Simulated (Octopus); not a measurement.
# AlHSeF2 (SMILES [F][Al]([F])[SeH]): a chain of runs, part 3 of 4

Octopus 16.4. Earlier steps stand in the parts before.

**4. Energy and forces at PBE (scalar, in the pseudopotentials, hscv_lda potentials, box margin 4 angstrom, extra states 0, grid spacing 0.14 angstrom, mix field default) (run 3)**

geometry.xyz reads:

```xyz
5

F      0.810040    -0.341460     2.021780
Al     0.396740    -0.266460     0.440080
F      1.219240    -1.177260    -0.644320
Se    -1.312460     1.103340    -0.211520
H     -1.113560     0.681840    -1.606020
```

Started as:

```
$ OMP_NUM_THREADS=1 octopus > gs.log
```

Output:

```text
Version                : 16.4
************************** Calculation Mode **************************
Input: [CalculationMode = gs]
Input: [SpinComponents = unpolarized]
******************************* Space ********************************
Octopus will run in 3 dimension(s).
Octopus will treat the system as periodic in 0 dimension(s).
Input: [AllElectronType = no]
Input: [PseudopotentialSet = hscv_lda]
Reading Coordinates from geometry.xyz
****************************** Species *******************************
  Species 'F'
    type             : pseudopotential
    file format      : QSO
    valence charge   : 7.0
    atomic number    :   9
    form on file     : semilocal
    orbital origin   : from file
    lmax             : 1
    llocal           : 1
    projectors per l : 1
    total projectors : 1
    application form : kleinman-bylander
    orbitals         :  4
    bound orbitals   :  4
** Warning:
**   Eigenstate for l =  1 is not normalized
**   (abs(1 - norm) =     0.000494)
** Warning:
**   Eigenstate for l =  2 is not normalized
**   (abs(1 - norm) =     0.036779)
  Species 'Al'
    type             : pseudopotential
    file format      : QSO
    valence charge   : 3.0
    atomic number    :  13
    form on file     : semilocal
    orbital origin   : from file
    lmax             : 2
    llocal           : 2
    projectors per l : 1
    total projectors : 2
    application form : kleinman-bylander
    orbitals         :  2
    bound orbitals   :  2
** Warning:
**   Eigenstate for l =  2 is not normalized
**   (abs(1 - norm) =     0.037675)
  Species 'Se'
    type             : pseudopotential
    file format      : QSO
    valence charge   : 6.0
    atomic number    :  34
    form on file     : semilocal
    orbital origin   : from file
    lmax             : 2
    llocal           : 2
    projectors per l : 1
    total projectors : 2
    application form : kleinman-bylander
    orbitals         :  2
    bound orbitals   :  2
** Warning:
**   Eigenstate for l =  0 is not normalized
**   (abs(1 - norm) =     0.028018)
  Species 'H'
    type             : pseudopotential
    file format      : QSO
    valence charge   : 1.0
    atomic number    :   1
    form on file     : semilocal
    orbital origin   : from file
    lmax             : 0
    llocal           : 0
    projectors per l : 1
    total projectors : 0
    application form : local
    orbitals         :  1
    bound orbitals   :  1
***************************** Symmetries *****************************
Symmetry elements :
Symmetry group    : C1
Input: [CurvMethod = curv_affine]
Input: [DerivativesStencil = stencil_star]
Input: [SmearingFunction = semiconducting]
Input: [SymmetrizeDensity = no]
******************************* States *******************************
Total electronic charge  =       24.000
Number of states         =       12
States block-size        =        4
************************** Parallelization ***************************
Info: Octopus will run in *serial*
******************************** Grid ********************************
Simulation Box:
  Type = minimum
  Radius  [A] =   4.000
Main mesh:
  Spacing [A] = ( 0.140, 0.140, 0.140)    volume/point [A^3] =      0.00274
  # inner mesh =     211481
  # total mesh =     278319
  Grid Cutoff [eV] =  1918.521053    Grid Cutoff [Ry] =   141.008709
Input: [StatesPack = yes]
** Warning:
**   The XCFunctional that you selected does not match the one used
**   to generate the pseudopotentials.
Input: [StatesOrthogonalization = cholesky_serial]
**************************** Theory Level ****************************
Input: [TheoryLevel = kohn_sham]
Exchange-correlation:
  Exchange
    Perdew, Burke & Ernzerhof (GGA)
  Correlation
    Perdew, Burke & Ernzerhof (GGA)
****************************** Hartree *******************************
Input: [DressedOrbitals = no]
The chosen Poisson solver is 'interpolating scaling functions'
Input: [FilterPotentials = filter_TS]
Info: Pseudopotential for F
  Radii for localized parts:
    local part     =  1.6 A
    non-local part =  0.8 A
    orbitals       =  3.5 A
Info: Pseudopotential for Al
  Radii for localized parts:
    local part     =  1.7 A
    non-local part =  1.5 A
    orbitals       =  5.7 A
Info: Pseudopotential for Se
  Radii for localized parts:
    local part     =  1.6 A
    non-local part =  1.2 A
    orbitals       =  4.8 A
Info: Pseudopotential for H
  Radii for localized parts:
    local part     =  1.0 A
    non-local part =  0.0 A
    orbitals       =  1.9 A
Input: [RelativisticCorrection = non_relativistic]
Input: [DFTULevel = dft_u_none]
Input: [MagneticConstrain = 0]
****************** Approximate memory requirements *******************
Mesh
  global  :       2.1 MiB
  local   :       8.5 MiB
  total   :      10.6 MiB
States
  real    :      25.5 MiB (par_kpoints + par_states + par_domains)
  complex :      51.0 MiB (par_kpoints + par_states + par_domains)
Info: Generating external potential
      done.
Input: [InteractionTiming = timing_exact]
Info: Octopus initialization completed.
Info: Starting calculation mode.
Info: Allocating ground state wave-functions
      Block       1 contains       4 states:       1 -       4
      Block       2 contains       4 states:       5 -       8
      Block       3 contains       4 states:       9 -      12
Info: Ground-state allocation done.
Info: Could not find 'restart/gs' directory for restart.
Info: No restart information will be read.
** Warning:
**   Unable to read wavefunctions.
**   Starting from scratch!
**************************** Eigensolver *****************************
Input: [Eigensolver = cg]
Input: [Preconditioner = pre_filter]
Input: [PreconditionerFilterFactor = 0.5000]
Input: [SubspaceDiagonalization = standard]
Input: [MixField = potential] (what to mix during SCF cycles)
Input: [MixingScheme = broyden]
Info: Mixing uses    4 steps and restarts after   20 steps.
Input: [LCAOStart = lcao_states]
Input: [LCAOScaleFactor = 1.000]
Input: [LCAOMaximumOrbitalRadius = 10.58 A]
Info: Double-precision storage for     1 extra orbitals will be allocated.
Info: Unnormalized total charge =     18.943853
Info: Renormalized total charge =     24.000000
Info: Setting up Hamiltonian.
Info: Performing initial LCAO calculation with     13 orbitals.
Info: Getting Hamiltonian matrix elements.
Eigenvalues [eV]
 #st  Spin   Eigenvalue      Occupation
   1   --   -43.178183       2.000000
   2   --   -13.919549       2.000000
   3   --    -5.842196       2.000000
   4   --    -2.004300       2.000000
   5   --     3.230026       2.000000
   6   --     7.168479       2.000000
   7   --    11.681868       2.000000
   8   --    19.332393       2.000000
   9   --    19.783183       2.000000
  10   --    20.115683       2.000000
  11   --    20.465876       2.000000
  12   --    20.976037       2.000000
Info: Ground-state restart information will be written to 'restart/gs'.
Info: SCF using real wavefunctions.
Info: Starting SCF iteration.
*********************** SCF CYCLE ITER #    1 ************************
 etot  = -1.44262658E+03 abs_ev   =  4.94E+02 rel_ev   =  1.31E+00
 ediff =        5.30E+01 abs_dens =  3.33E+01 rel_dens =  1.39E+00
Converged eigenvectors: 0
#  State  Eigenvalue [eV]  Occupation    Error
      1      -43.449727    2.000000   ( 6.3E-02)
      2      -31.561290    2.000000   ( 4.2E-01)
      3      -29.980219    2.000000   ( 1.5E-01)
      4      -28.956218    2.000000   ( 3.3E-01)
      5      -16.930528    2.000000   ( 3.7E-01)
      6      -11.828301    2.000000   ( 4.8E-01)
      7       -9.720259    2.000000   ( 2.6E-01)
      8       -9.065517    2.000000   ( 3.0E-01)
      9       -4.175924    2.000000   ( 3.8E-01)
     10       -3.581329    2.000000   ( 7.4E-01)
     11       -0.989641    2.000000   ( 8.1E-01)
     12        1.215592    2.000000   ( 6.1E-01)
                                                                     ^
*********************** SCF CYCLE ITER #    2 ************************
 etot  = -2.21082852E+03 abs_ev   =  1.69E+02 rel_ev   =  3.09E-01
 ediff =        2.82E+01 abs_dens =  3.20E+01 rel_dens =  1.33E+00
Converged eigenvectors: 0
#  State  Eigenvalue [eV]  Occupation    Error
      1      -44.843620    2.000000   ( 4.5E-01)
      2      -44.123105    2.000000   ( 1.0E+00)
      3      -27.352529    2.000000   ( 3.9E-01)
      4      -26.951588    2.000000   ( 9.9E-02)
      5      -26.680348    2.000000   ( 2.1E-01)
      6      -25.952928    2.000000   ( 5.2E-01)
      7      -25.912283    2.000000   ( 2.1E-01)
      8      -24.921653    2.000000   ( 4.2E-01)
      9      -14.039688    2.000000   ( 3.1E-01)
     10       -6.840961    2.000000   ( 2.5E-01)
     11       -5.083996    2.000000   ( 4.3E-01)
     12       -1.007324    2.000000   ( 3.4E-01)
                                                                     ^
[eigenvalue tables of the cycles between left out]
*********************** SCF CYCLE ITER #    3 ************************
 etot  = -1.90510715E+03 abs_ev   =  1.09E+02 rel_ev   =  2.47E-01
 ediff =        1.12E+01 abs_dens =  8.94E+00 rel_dens =  3.73E-01
*********************** SCF CYCLE ITER #    4 ************************
 etot  = -1.83190907E+03 abs_ev   =  2.99E+01 rel_ev   =  7.31E-02
 ediff =        2.69E+00 abs_dens =  9.59E-01 rel_dens =  4.00E-02
*********************** SCF CYCLE ITER #    5 ************************
 etot  = -1.75044515E+03 abs_ev   =  4.12E+01 rel_ev   =  1.12E-01
 ediff =        2.99E+00 abs_dens =  1.14E+00 rel_dens =  4.76E-02
*********************** SCF CYCLE ITER #    6 ************************
 etot  = -1.68080934E+03 abs_ev   =  3.15E+01 rel_ev   =  9.36E-02
 ediff =        2.56E+00 abs_dens =  1.04E+00 rel_dens =  4.32E-02
*********************** SCF CYCLE ITER #    7 ************************
 etot  = -1.68331503E+03 abs_ev   =  1.25E+00 rel_ev   =  3.72E-03
 ediff =        9.21E-02 abs_dens =  4.16E-01 rel_dens =  1.73E-02
*********************** SCF CYCLE ITER #    8 ************************
 etot  = -1.66582166E+03 abs_ev   =  7.29E+00 rel_ev   =  2.22E-02
 ediff =        6.43E-01 abs_dens =  2.43E-01 rel_dens =  1.01E-02
*********************** SCF CYCLE ITER #    9 ************************
 etot  = -1.66730188E+03 abs_ev   =  5.26E-01 rel_ev   =  1.60E-03
 ediff =        5.44E-02 abs_dens =  4.94E-02 rel_dens =  2.06E-03
*********************** SCF CYCLE ITER #   10 ************************
 etot  = -1.66768698E+03 abs_ev   =  2.39E-01 rel_ev   =  7.29E-04
 ediff =        1.42E-02 abs_dens =  4.98E-02 rel_dens =  2.08E-03
*********************** SCF CYCLE ITER #   11 ************************
 etot  = -1.66682948E+03 abs_ev   =  2.73E-01 rel_ev   =  8.33E-04
 ediff =        3.15E-02 abs_dens =  1.31E-02 rel_dens =  5.46E-04
*********************** SCF CYCLE ITER #   12 ************************
 etot  = -1.66721643E+03 abs_ev   =  2.07E-01 rel_ev   =  6.32E-04
 ediff =        1.42E-02 abs_dens =  4.18E-03 rel_dens =  1.74E-04
*********************** SCF CYCLE ITER #   13 ************************
 etot  = -1.66720641E+03 abs_ev   =  1.18E-02 rel_ev   =  3.60E-05
 ediff =        3.68E-04 abs_dens =  1.13E-03 rel_dens =  4.71E-05
*********************** SCF CYCLE ITER #   14 ************************
 etot  = -1.66712515E+03 abs_ev   =  4.53E-02 rel_ev   =  1.38E-04
 ediff =        2.99E-03 abs_dens =  1.06E-03 rel_dens =  4.43E-05
*********************** SCF CYCLE ITER #   15 ************************
 etot  = -1.66713446E+03 abs_ev   =  6.44E-03 rel_ev   =  1.96E-05
 ediff =        3.42E-04 abs_dens =  1.39E-04 rel_dens =  5.79E-06
*********************** SCF CYCLE ITER #   16 ************************
 etot  = -1.66714079E+03 abs_ev   =  3.54E-03 rel_ev   =  1.08E-05
 ediff =        2.32E-04 abs_dens =  1.65E-04 rel_dens =  6.87E-06
*********************** SCF CYCLE ITER #   17 ************************
 etot  = -1.66713995E+03 abs_ev   =  1.24E-03 rel_ev   =  3.78E-06
 ediff =        3.08E-05 abs_dens =  3.78E-05 rel_dens =  1.58E-06
*********************** SCF CYCLE ITER #   18 ************************
 etot  = -1.66713727E+03 abs_ev   =  1.38E-03 rel_ev   =  4.20E-06
 ediff =        9.84E-05 abs_dens =  6.11E-05 rel_dens =  2.55E-06
*********************** SCF CYCLE ITER #   19 ************************
 etot  = -1.66713853E+03 abs_ev   =  8.68E-04 rel_ev   =  2.65E-06
 ediff =        4.63E-05 abs_dens =  2.36E-05 rel_dens =  9.84E-07
Converged eigenvectors: 0
#  State  Eigenvalue [eV]  Occupation    Error
      1      -28.344511    2.000000   ( 3.3E-07)
      2      -28.099800    2.000000   ( 3.5E-07)
      3      -18.588091    2.000000   ( 7.1E-06)
      4      -11.865746    2.000000   ( 1.8E-06)
      5      -11.033922    2.000000   ( 2.9E-06)
      6      -10.626700    2.000000   ( 7.8E-07)
      7      -10.294591    2.000000   ( 4.5E-06)
      8      -10.163137    2.000000   ( 3.0E-06)
      9      -10.092832    2.000000   ( 7.1E-07)
     10       -9.622901    2.000000   ( 4.0E-07)
     11       -8.450330    2.000000   ( 1.5E-06)
     12       -6.800711    2.000000   ( 5.9E-07)
                                                                     ^
*********************** SCF CYCLE ITER #   20 ************************
 etot  = -1.66713853E+03 abs_ev   =  3.14E-05 rel_ev   =  9.57E-08
 ediff =        2.17E-07 abs_dens =  6.86E-06 rel_dens =  2.86E-07
Converged eigenvectors: 0
#  State  Eigenvalue [eV]  Occupation    Error
      1      -28.344510    2.000000   ( 1.7E-07)
      2      -28.099799    2.000000   ( 3.6E-07)
      3      -18.588088    2.000000   ( 3.1E-07)
      4      -11.865743    2.000000   ( 2.2E-07)
      5      -11.033921    2.000000   ( 3.4E-07)
      6      -10.626698    2.000000   ( 1.3E-07)
      7      -10.294591    2.000000   ( 4.8E-07)
      8      -10.163137    2.000000   ( 3.4E-07)
      9      -10.092830    2.000000   ( 5.0E-07)
     10       -9.622899    2.000000   ( 2.7E-07)
     11       -8.450328    2.000000   ( 9.4E-07)
     12       -6.800713    2.000000   ( 3.4E-07)
                                                                     ^
Info: SCF converged in   20 iterations
** Warning:
**   Some of the states are not fully converged!
Info: Number of matrix-vector products:       4198
Octopus emitted 7 warnings.
```

It took 57 s on 1 thread of Arm Neoverse V1, shared host; peak memory 0.2 GiB.

Runs 4 to 6 aren't shown in full; the table further down has their settings and results.

(Part 3 of 4 ends here.)
